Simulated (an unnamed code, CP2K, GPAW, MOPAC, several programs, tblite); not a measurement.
# Sn2TeSe: cheap methods against density-functional theory, part 2 of 2

Sn2TeSe is computed with 9 methods, from the cheapest up to r2SCAN.

Several programs; a static lattice, no spin polarisation.

## (6) PBE/SZV (small basis, CP2K 2026.2)

run.inp reads:

```
&GLOBAL
 PROJECT run
 RUN_TYPE ENERGY_FORCE
 PRINT_LEVEL LOW
&END GLOBAL
&FORCE_EVAL
 METHOD QS
 STRESS_TENSOR ANALYTICAL
 &DFT
  BASIS_SET_FILE_NAME BASIS_MOLOPT
  POTENTIAL_FILE_NAME GTH_POTENTIALS
  &QS
   EXTRAPOLATION USE_GUESS
  &END QS
  &MGRID
   CUTOFF 350
   REL_CUTOFF 50
  &END MGRID
  &XC
   &XC_FUNCTIONAL PBE
   &END XC_FUNCTIONAL
  &END XC
  &KPOINTS
   SCHEME MONKHORST-PACK 5 5 5
   SYMMETRY F
   FULL_GRID F
  &END KPOINTS
  &SCF
   ADDED_MOS 10
   EPS_SCF 1e-6
   MAX_SCF 80
   &DIAGONALIZATION
   &END DIAGONALIZATION
   &MIXING
    METHOD BROYDEN_MIXING
    ALPHA 0.3
   &END MIXING
   &SMEAR
    METHOD FERMI_DIRAC
    ELECTRONIC_TEMPERATURE [K] 232
   &END SMEAR
   &PRINT
    &ITERATION_INFO
    &END ITERATION_INFO
   &END PRINT
  &END SCF
  &PRINT
   &BAND_STRUCTURE
    FILE_NAME bands.bs
    ADDED_MOS 6
    &KPOINT_SET
     UNITS B_VECTOR
     SPECIAL_POINT 0.00000000 0.00000000 0.00000000
     NPOINTS 0
    &END KPOINT_SET
    &KPOINT_SET
     UNITS B_VECTOR
     SPECIAL_POINT 0.50000000 0.50000000 0.50000000
     NPOINTS 0
    &END KPOINT_SET
    &KPOINT_SET
     UNITS B_VECTOR
     SPECIAL_POINT 0.81231134 0.18768866 0.50000000
     NPOINTS 0
    &END KPOINT_SET
    &KPOINT_SET
     UNITS B_VECTOR
     SPECIAL_POINT 0.50000000 -0.18768866 0.18768866
     NPOINTS 0
    &END KPOINT_SET
    &KPOINT_SET
     UNITS B_VECTOR
     SPECIAL_POINT 0.50000000 0.00000000 0.00000000
     NPOINTS 0
    &END KPOINT_SET
    &KPOINT_SET
     UNITS B_VECTOR
     SPECIAL_POINT 0.34384433 -0.34384433 0.00000000
     NPOINTS 0
    &END KPOINT_SET
    &KPOINT_SET
     UNITS B_VECTOR
     SPECIAL_POINT 0.65615567 0.00000000 0.34384433
     NPOINTS 0
    &END KPOINT_SET
    &KPOINT_SET
     UNITS B_VECTOR
     SPECIAL_POINT 0.50000000 0.00000000 0.50000000
     NPOINTS 0
    &END KPOINT_SET
    &KPOINT_SET
     UNITS B_VECTOR
     SPECIAL_POINT 0.51561557 0.00000000 0.48438443
     NPOINTS 0
    &END KPOINT_SET
    &KPOINT_SET
     UNITS B_VECTOR
     SPECIAL_POINT 0.25000000 0.00000000 0.00000000
     NPOINTS 0
    &END KPOINT_SET
    &KPOINT_SET
     UNITS B_VECTOR
     SPECIAL_POINT 0.00000000 0.25000000 0.00000000
     NPOINTS 0
    &END KPOINT_SET
    &KPOINT_SET
     UNITS B_VECTOR
     SPECIAL_POINT 0.00000000 0.00000000 0.25000000
     NPOINTS 0
    &END KPOINT_SET
    &KPOINT_SET
     UNITS B_VECTOR
     SPECIAL_POINT 0.25000000 0.25000000 0.00000000
     NPOINTS 0
    &END KPOINT_SET
    &KPOINT_SET
     UNITS B_VECTOR
     SPECIAL_POINT 0.25000000 0.00000000 0.25000000
     NPOINTS 0
    &END KPOINT_SET
    &KPOINT_SET
     UNITS B_VECTOR
     SPECIAL_POINT 0.00000000 0.25000000 0.25000000
     NPOINTS 0
    &END KPOINT_SET
    &KPOINT_SET
     UNITS B_VECTOR
     SPECIAL_POINT 0.25000000 0.25000000 0.25000000
     NPOINTS 0
    &END KPOINT_SET
   &END BAND_STRUCTURE
  &END PRINT
 &END DFT
 &SUBSYS
  &CELL
   A 7.56015823 0.00000000 0.00000000
   B 6.28999936 4.19426997 0.00000000
   C 6.28999936 1.90481265 3.73678864
  &END CELL
  &COORD
   SCALED
   Se 1.00000000 0.00000000 0.00000000
   Te 0.50000000 0.50000000 0.50000000
   Sn 0.25552891 0.25552891 0.25552891
   Sn 0.74447109 0.74447109 0.74447109
  &END COORD
  &KIND Se
   BASIS_SET SZV-MOLOPT-SR-GTH
   POTENTIAL GTH-PBE
  &END KIND
  &KIND Te
   BASIS_SET SZV-MOLOPT-SR-GTH
   POTENTIAL GTH-PBE
  &END KIND
  &KIND Sn
   BASIS_SET SZV-MOLOPT-SR-GTH
   POTENTIAL GTH-PBE
  &END KIND
 &END SUBSYS
 &PRINT
  &STRESS_TENSOR
  &END STRESS_TENSOR
  &FORCES
  &END FORCES
 &END PRINT
&END FORCE_EVAL
```

Run with:

```sh
cp2k.psmp -i run.inp
```

Output, cut to the lines that bear on the results:

```text
[...]
 CP2K| version string:                                       CP2K version 2026.2
[...]
                             - Atoms:                                          4
[...]
                             - Spherical basis functions:                     16
[...]
 Number of electrons:                                                         20
[...]
     1 NoMix/Diag. 0.30E+00     0.39844039       -24.4109687053 -2.44E+01
[...]
    13 Broy./Diag. 0.30E+00     0.00000005       -24.5209211842 -1.17E-06
  *** SCF run converged in    13 steps ***
[...]
  Overlap energy of the core charge distribution:               0.00000000003114
  Self energy of the core charge distribution:                -52.49487675932797
  Core Hamiltonian energy:                                     11.95317244661842
  Hartree energy:                                              22.05637992971312
  Exchange-correlation energy:                                 -6.03559462307284
  Electronic entropic energy:                                  -0.00000217814398
  Fermi energy:                                                 0.21192257269651
  Total energy:                                               -24.52092118417764
  Total energy (extrapolated to T->0):                        -24.52092009510565
[...]
 ENERGY| Total FORCE_EVAL ( QS ) energy [hartree]            -24.520921944726236
 FORCES| Atomic forces [hartree/bohr]
 FORCES|   Atom     x               y               z               |f|
 FORCES|      1 -1.60342685E-08  9.05532995E-09  1.61442922E-08   2.44894862E-08
 FORCES|      2  9.04363916E-08  9.49973631E-08  7.88242846E-08   1.53024533E-07
 FORCES|      3 -1.19479043E-03 -3.62104366E-04 -2.21808788E-04   1.26800745E-03
 FORCES|      4  1.19471604E-03  3.62000298E-04  2.21713813E-04   1.26789102E-03
 FORCES| Sum     8.07127564E-12 -1.47276665E-11 -5.79404862E-12
 FORCES| Total atomic force                                       1.77657156E-11
[...]
```

No gap; pressure 5.7 GPa.

Further single points at scaled volumes (the reference cell, shape and fractional coordinates held; logs not shown):

| volume (Å³/atom) | energy (meV/atom, from the lowest) |
| --- | --- |
| 26.07 | 291.5 |
| 27.85 | 139.5 |
| 29.62 | 50.5 |
| 31.40 | 8.0 |
| 33.18 | 0.0 |

A third-order Birch-Murnaghan fit gives V₀ = 32.76 Å³ an atom and B₀ = 46 GPa, with shape and fractional coordinates held.

## (7) PBE (plane waves, the unnamed code)

input.yaml reads:

```yaml
crystal:
  lattice:
    - [2.191187128, 1.2650824781, 7.1242022559]
    - [-2.191187128, 1.2650824781, 7.1242022559]
    - [0.0, -2.5301649564, 7.1242022559]
  atoms:
    - { symbol: Se, position: [1.0, 0.0, 0.0] }
    - { symbol: Te, position: [0.5, 0.5, 0.5] }
    - { symbol: Sn, position: [0.2555289085, 0.2555289085, 0.2555289085] }
    - { symbol: Sn, position: [0.7444710915, 0.7444710915, 0.7444710915] }
kpoints:
  mp_grid: { grid: [8, 8, 8] }
  band_path:
    path:
      - [0.0, 0.0, 0.0]
      - [0.5, 0.5, 0.5]
      - [0.8123113377, 0.1876886623, 0.5]
      - [0.5, -0.1876886623, 0.1876886623]
      - [0.5, 0.0, 0.0]
      - [0.3438443311, -0.3438443311, 0.0]
      - [0.6561556689, 0.0, 0.3438443311]
      - [0.5, 0.0, 0.5]
      - [0.5156155669, 0.0, 0.4843844331]
    npoints: 1
hamiltonian:
  xc: pbe
scf:
  occupations: { method: fermi_dirac, width: 0.02 }
  n_extra_bands: 5
output:
  forces: true
  stress: true
  eigenvalues: true
```

Run with:

```sh
dft run input.yaml --threads 2 --pin off --max-ram 2764MiB --backend cpu --events-out ev --progress --plain --runs-dir out
```

Output, cut to the lines that bear on the results:

```text
Warning: RAYON_NUM_THREADS=2 ignored (pool sized by the plan → 2); use --threads N
[...]
scf.n_extra_bands = 5 over 30 filled bands (N_el = 60.0): the run solves 35 bands
[...]
Pseudopotentials: kind: paw
Pseudopotential: Se, paw, valence charge 16, recommended cutoff 420 eV (normal), Se.paw
Pseudopotential: Te, paw, valence charge 16, recommended cutoff 420 eV (normal), Te.paw
Pseudopotential: Sn, paw, valence charge 14, recommended cutoff 420 eV (normal), Sn.paw
Functional definition: PBE
[...]
Crystal: 4 atoms, lattice volume = 118.491 Å³
Basis set: ecut = 420 eV, 2345 PW (Γ), FFT grids on a1−a3, a2−a3, a3, exchange–correlation on 60×60×108 points (8 copies of the dense FFT grid, shifted against one another)
Bands: 35, of which v1, the nominal top of the filled ones, is band 30 counted from 1 (29 counted from 0)
Symmetry: 12 space group operations
[...]
SCF iter   1: F=—  HF=-24498.876453 eV  |F-HF|=—  |Δ(HF+E_count)|=         —  Δρ=1.02e-3  dr2=4.23e-3  ethr=1.77e-3  ⟨swp⟩=7.9  Hψ=9886  notcnv=0
[...]
SCF iter   7: F=-24498.874291 eV  HF=-24498.874291 eV  |F-HF|=3.46e-10  |Δ(HF+E_count)|=   8.68e-8  Δρ=1.45e-6  dr2=3.96e-9  ethr=1.67e-10  ⟨swp⟩=4.5  Hψ=7755  notcnv=0
[...]
NSCF: frozen V_eff on 9 k-points
SCF converged after 7 iterations
Free energy (F): -24498.874291 eV
[...]
E sigma→0 (E₀):  -24498.874287 eV
Entropy (-TS):   -0.000009 eV (-0.002 meV/atom)
Fermi energy:    9.375980 eV
[...]
--- Forces (eV/Å), atoms counted from 1 ---
  atom   1  Se    -0.00000000     0.00000000     0.00000000
  atom   2  Te    -0.00000000     0.00000000    -0.00000000
  atom   3  Sn    -0.00000000    -0.00000000     0.01053252
  atom   4  Sn     0.00000000     0.00000000    -0.01053252
[...]
--- Stress (GPa, compression-positive) ---
        0.943045       0.000000       0.000000
        0.000000       0.943045      -0.000000
        0.000000      -0.000000       0.989879
  P = ⅓ Tr σ = 0.9587 GPa (9.587 kbar)
--- Band table (eV; the first three rows and the last of 65) ---
[...]
```

Run time: 6.1 s. Hardware: 2 threads of Intel Xeon Platinum 8488C (Sapphire Rapids), shared host; peak memory 0.59 GiB.

Gap 0.05 eV; pressure 1.0 GPa.

An earlier relaxation at this level, not shown, gives 30.18 Å³ an atom.

Further single points at scaled volumes (its own cell, shape and fractional coordinates held; logs not shown):

| volume (Å³/atom) | energy (meV/atom, from the lowest) |
| --- | --- |
| 28.37 | 17.1 |
| 29.28 | 4.0 |
| 30.18 | 0.0 |
| 31.09 | 3.5 |
| 31.99 | 13.4 |

A third-order Birch-Murnaghan fit gives V₀ = 30.19 Å³ an atom and B₀ = 44 GPa, with shape and fractional coordinates held.

## (8) r2SCAN (plane waves, the unnamed code)

Edit input.yaml of step 7 so:

```diff
@@ -25,3 +25,3 @@
 hamiltonian:
-  xc: pbe
+  xc: r2scan
 scf:
```

Run with:

```sh
dft run input.yaml --threads 2 --pin off --max-ram 2764MiB --backend cpu --events-out ev --progress --plain --runs-dir out
```

Output, cut to the lines that bear on the results:

```text
Warning: RAYON_NUM_THREADS=2 ignored (pool sized by the plan → 2); use --threads N
[...]
scf.n_extra_bands = 5 over 30 filled bands (N_el = 60.0): the run solves 35 bands
[...]
[... 1 set-up line as earlier in the session ...]
Pseudopotential: Se, paw, valence charge 16, recommended cutoff 500 eV (meta_gga), Se.paw
Pseudopotential: Te, paw, valence charge 16, recommended cutoff 500 eV (meta_gga), Te.paw
Pseudopotential: Sn, paw, valence charge 14, recommended cutoff 500 eV (meta_gga), Sn.paw
Functional definition: r2SCAN
[...]
Crystal: 4 atoms, lattice volume = 118.491 Å³
Basis set: ecut = 500 eV, 2959 PW (Γ), FFT grids on a1−a3, a2−a3, a3, exchange–correlation on 128×128×240 points (64 copies of the dense FFT grid, shifted against one another)
Bands: 35, of which v1, the nominal top of the filled ones, is band 30 counted from 1 (29 counted from 0)
[... 1 set-up line as earlier in the session ...]
[...]
SCF iter   7: F=-24551.543034 eV  HF=-24551.543034 eV  |F-HF|=1.91e-9  |Δ(HF+E_count)|=   5.96e-8  Δρ=4.27e-6  dr2=2.46e-8  dr2_τ=3.43e-10  ethr=1.67e-10  ⟨swp⟩=9.0  Hψ=10783  notcnv=0
[...]
NSCF: frozen V_eff on 9 k-points
SCF converged after 7 iterations
Free energy (F): -24551.543034 eV
[...]
E sigma→0 (E₀):  -24551.542975 eV
Entropy (-TS):   -0.000117 eV (-0.029 meV/atom)
Fermi energy:    9.456361 eV
[...]
--- Forces (eV/Å), atoms counted from 1 ---
  atom   1  Se    -0.00000000    -0.00000000     0.00000000
  atom   2  Te    -0.00000000     0.00000000    -0.00000000
  atom   3  Sn    -0.00000000     0.00000000    -0.00368334
  atom   4  Sn     0.00000000    -0.00000000     0.00368334
[...]
--- Stress (GPa, compression-positive) ---
        0.052966       0.000000       0.000000
        0.000000       0.052966      -0.000000
        0.000000      -0.000000       0.072126
  P = ⅓ Tr σ = 0.0594 GPa (0.594 kbar)
--- Band table (eV; the first three rows and the last of 65) ---
[...]
```

Run time: 12 s. Hardware: 2 threads of Intel Xeon Platinum 8488C (Sapphire Rapids), shared host; peak memory 0.86 GiB.

No gap; pressure 0.1 GPa.

An earlier relaxation at this level, not shown, gives 29.62 Å³ an atom.

Further single points at scaled volumes (its own cell, shape and fractional coordinates held; logs not shown):

| volume (Å³/atom) | energy (meV/atom, from the lowest) |
| --- | --- |
| 27.85 | 18.0 |
| 28.73 | 4.2 |
| 29.62 | 0.0 |
| 30.51 | 3.8 |
| 31.40 | 14.1 |

A third-order Birch-Murnaghan fit gives V₀ = 29.62 Å³ an atom and B₀ = 48 GPa, with shape and fractional coordinates held.

## (9) GFN2-xTB (tblite): no result

run.py reads:

```python
import json
from ase import Atoms
from ase.build import make_supercell
from ase.units import Bohr, GPa, Hartree
from tblite.interface import Calculator

atoms = Atoms(['Se', 'Te', 'Sn', 'Sn'],
              cell=[[2.19118713, 1.26508248, 7.12420226], [-2.19118713, 1.26508248, 7.12420226], [0.0, -2.53016496, 7.12420226]],
              scaled_positions=[[1.0, 0.0, 0.0], [0.5, 0.5, 0.5], [0.255528908, 0.255528908, 0.255528908], [0.744471092, 0.744471092, 0.744471092]],
              pbc=True)
cluster = make_supercell(atoms, [[3, -3, 0], [0, 3, -3], [1, 1, 1]])
calc = Calculator('GFN2-xTB', cluster.numbers, cluster.positions / Bohr, lattice=cluster.cell[:] / Bohr, periodic=cluster.pbc)
calc.set('temperature', 0.02 / Hartree)
calc.set('max-iter', 150)
res = calc.singlepoint()
levels = res.get('orbital-energies') * Hartree
nv = round(res.get('orbital-occupations').sum() / 2)
cells = len(cluster) // len(atoms)
out = {'energy_per_cell': res.get('energy') * Hartree / cells, 'homo': levels[nv - 1], 'lumo': levels[nv],
       'stress': (-res.get('virial') * Hartree / cluster.get_volume() / GPa).tolist(), 'charges': res.get('charges')[:len(atoms)].tolist(), 'electrons': 2 * nv / cells}
json.dump(out, open('results.json', 'w'))
for key, value in out.items():
    print(key, value)
```

Run with:

```sh
python run.py
```

Output:

```text
[... start of the log left out ...]
```

Hardware: 1 thread of Intel Xeon Platinum 8488C (Sapphire Rapids), shared host.

The run met its time limit.

## (10) All methods side by side

Run the same way but not shown above: PM7, coarse PBE.

Gap and time are those of the single point on the reference cell; the volume comes from each method's relaxation, or else from its energy curve; the modulus is at fixed shape. Times are rough (shared host).

| method | kind | gap (eV) | volume (Å³/atom) | B₀ (GPa) | atoms computed | CPU time |
| --- | --- | --- | --- | --- | --- | --- |
| PM6 | semi-empirical | 2.88 | – | – | 108 | – |
| PM7 | semi-empirical | 5.22 | – | – | 108 | – |
| GFN1-xTB (tblite) | tight binding | 1.13 | – | – | 108 | – |
| PBE/DZVP | small basis | 0.01 | 30.66 | 44 | 4 | – |
| PBE/single-zeta | small basis | 0.07 | – | – | 4 | – |
| PBE/SZV | small basis | 0.00 | 32.76 | 46 | 4 | – |
| coarse PBE | low cutoff and mesh | 0.03 | – | – | 4 | 1.9 s |
| PBE | plane waves | 0.05 | 30.18 | 44 | 4 | 12 s |
| r2SCAN | plane waves | 0.00 | 29.62 | 48 | 4 | 24 s |

## (11) Results

This closing draws on all 2 parts.

```
                                               quantity                                                  value
                                                 r2SCAN                       no gap, 29.62 Å³/atom, B₀ 48 GPa
         gap: nearest and farthest of the other methods  PBE/DZVP, PBE/SZV (about 0.01 eV off); PM7 (+5.22 eV)
      volume: nearest and farthest of the other methods                   PBE/DZVP (+3.5 %), PBE/SZV (+10.6 %)
bulk modulus: nearest and farthest of the other methods                        PBE/SZV (-5 %), PBE/DZVP (-8 %)
```

**Reading.** For the gap (full PBE left aside), PBE/DZVP, PBE/SZV tie for nearest to r2SCAN; PM7 is farthest. Among the 2 methods compared for the volume (full PBE left aside), PBE/DZVP is nearest to r2SCAN and PBE/SZV farthest. For the bulk modulus, of the 2 methods compared (full PBE left aside), PBE/SZV comes nearest to r2SCAN and PBE/DZVP is farthest. A minimal basis or a coarse cutoff and mesh shifts results by its own error, so closeness to r2SCAN can be chance. Cluster runs see only the k-points that fold onto the zone centre, so their gaps can miss the band edges. No volume is given for PM6, PM7, GFN1-xTB (tblite), PBE/single-zeta, coarse PBE, which can hide a larger miss. Semilocal functionals can close a small real gap, so r2SCAN's «no gap» may be its own error. r2SCAN is a yardstick, not the truth. Spin-orbit coupling is left out throughout.
